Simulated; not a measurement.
# Y4GeS3: the cost of one run

Program: an electronic-structure code. Level of theory: DFT PBE, scalar-relativistic, plane waves, PAW. These are calculated values, not measurements.

2 further runs of the same task are left out: 2 set aside as unsound or not needed.

## 1. The starting structure

The cell holds 24 atoms (Ge3S9Y12): a = 8.558 Å, b = 8.293 Å, c = 8.519 Å, α = 86.68°, β = 94.90°, γ = 89.45°.

It is the last frame of an earlier stage of the same melt, run at 300 K.

As a file:

```cif
data_structure
_symmetry_space_group_name_H-M 'P 1'
_symmetry_Int_Tables_number 1
_cell_length_a 8.5585
_cell_length_b 8.2933
_cell_length_c 8.5192
_cell_angle_alpha 86.682
_cell_angle_beta 94.897
_cell_angle_gamma 89.452
_cell_volume 601.40
loop_
_atom_site_label
_atom_site_type_symbol
_atom_site_fract_x
_atom_site_fract_y
_atom_site_fract_z
_atom_site_occupancy
Y1 Y 0.43445 0.37566 0.62395 1
Y2 Y 0.83684 0.44569 0.80896 1
Y3 Y 0.30110 0.92937 0.52499 1
Y4 Y 0.87393 0.14643 0.53574 1
Y5 Y 0.04689 0.53911 0.43000 1
Y6 Y 0.38782 0.01386 0.15472 1
Y7 Y 0.11432 0.82524 0.84248 1
Y8 Y 0.64041 0.57722 0.14373 1
Y9 Y 0.68553 0.79562 0.48299 1
Y10 Y 0.99160 0.93936 0.19113 1
Y11 Y 0.23161 0.42239 0.03803 1
Y12 Y 0.61924 0.00721 0.82901 1
Ge1 Ge 0.29376 0.70223 0.24080 1
Ge2 Ge 0.17010 0.22464 0.32323 1
Ge3 Ge 0.74183 0.46310 0.47906 1
S1 S 0.92741 0.10724 0.87667 1
S2 S 0.54725 0.34477 0.93548 1
S3 S 0.98728 0.84280 0.51573 1
S4 S 0.50034 0.72793 0.73298 1
S5 S 0.92216 0.64174 0.03254 1
S6 S 0.31551 0.08624 0.81275 1
S7 S 0.14524 0.50544 0.73191 1
S8 S 0.57188 0.10257 0.50471 1
S9 S 0.67226 0.89230 0.14375 1
```

## 2. Relaxation without symmetry, coarse mesh

Cell and atoms move without symmetry, on a coarse mesh with loose thresholds.

input.yaml

```yaml
crystal:
  lattice:
    - [8.55056, 0.045624, -0.365551]
    - [0.045624, 8.289621, 0.244408]
    - [-0.365551, 0.244408, 8.507826]
  atoms:
    - { symbol: "Y", position: [0.4344468256, 0.3756644753, 0.6239490889] }
    - { symbol: "Y", position: [0.8368424455, 0.4456943685, 0.8089632972] }
    - { symbol: "Y", position: [0.3010986797, 0.9293710016, 0.5249870504] }
    - { symbol: "Y", position: [0.8739286798, 0.1464300371, 0.5357426145] }
    - { symbol: "Y", position: [0.0468856802, 0.5391128671, 0.4300025117] }
    - { symbol: "Y", position: [0.3878162714, 0.0138556336, 0.1547194589] }
    - { symbol: "Y", position: [0.1143152718, 0.8252385771, 0.8424777644] }
    - { symbol: "Y", position: [0.6404133464, 0.5772207495, 0.1437253495] }
    - { symbol: "Y", position: [0.6855334099, 0.7956223009, 0.4829856593] }
    - { symbol: "Y", position: [0.9916040371, 0.9393568472, 0.1911268566] }
    - { symbol: "Y", position: [0.2316144556, 0.4223853105, 0.0380314767] }
    - { symbol: "Y", position: [0.6192429669, 0.0072088186, 0.8290139843] }
    - { symbol: Ge, position: [0.2937589414, 0.7022257808, 0.2407956142] }
    - { symbol: Ge, position: [0.1701026593, 0.2246444329, 0.3232293461] }
    - { symbol: Ge, position: [0.7418254102, 0.463100101, 0.4790567244] }
    - { symbol: S, position: [0.9274121107, 0.1072440612, 0.8766653423] }
    - { symbol: S, position: [0.5472450143, 0.3447724645, 0.9354779963] }
    - { symbol: S, position: [0.9872846131, 0.8428006274, 0.5157337561] }
    - { symbol: S, position: [0.5003433716, 0.7279286882, 0.7329758927] }
    - { symbol: S, position: [0.922162282, 0.6417370992, 0.0325424785] }
    - { symbol: S, position: [0.315511374, 0.0862425954, 0.8127510107] }
    - { symbol: S, position: [0.1452446037, 0.5054437108, 0.7319142005] }
    - { symbol: S, position: [0.5718813447, 0.1025740935, 0.5047146887] }
    - { symbol: S, position: [0.6722637053, 0.8922955954, 0.1437517351] }
  symmetry: { detect: false }
basis:
  ecutwfc: 420
kpoints:
  mp_grid: { grid: [2, 2, 2], shift: [0.5, 0.5, 0.5] }
hamiltonian:
  xc: pbe
scf:
  occupations: { method: gaussian, width: 0.1 }
  lower_state_search: "off"
output:
  forces: true
  stress: true
  eigenvalues: true
relax:
  adjacent_minimum: "off"
  f_tol: 0.04
  max_steps: 70
  cell: { stress_tol: 0.3 }
```

Run with:

```console
dft run input.yaml --threads 2 --pin off --max-ram 5120MiB --backend cpu --events-out ev --progress --plain --runs-dir out
```

What time and memory should one allow on 2 threads of Intel Xeon 6975P-C (Granite Rapids), shared host?

About 5 min, with a peak of 1.3 GiB.
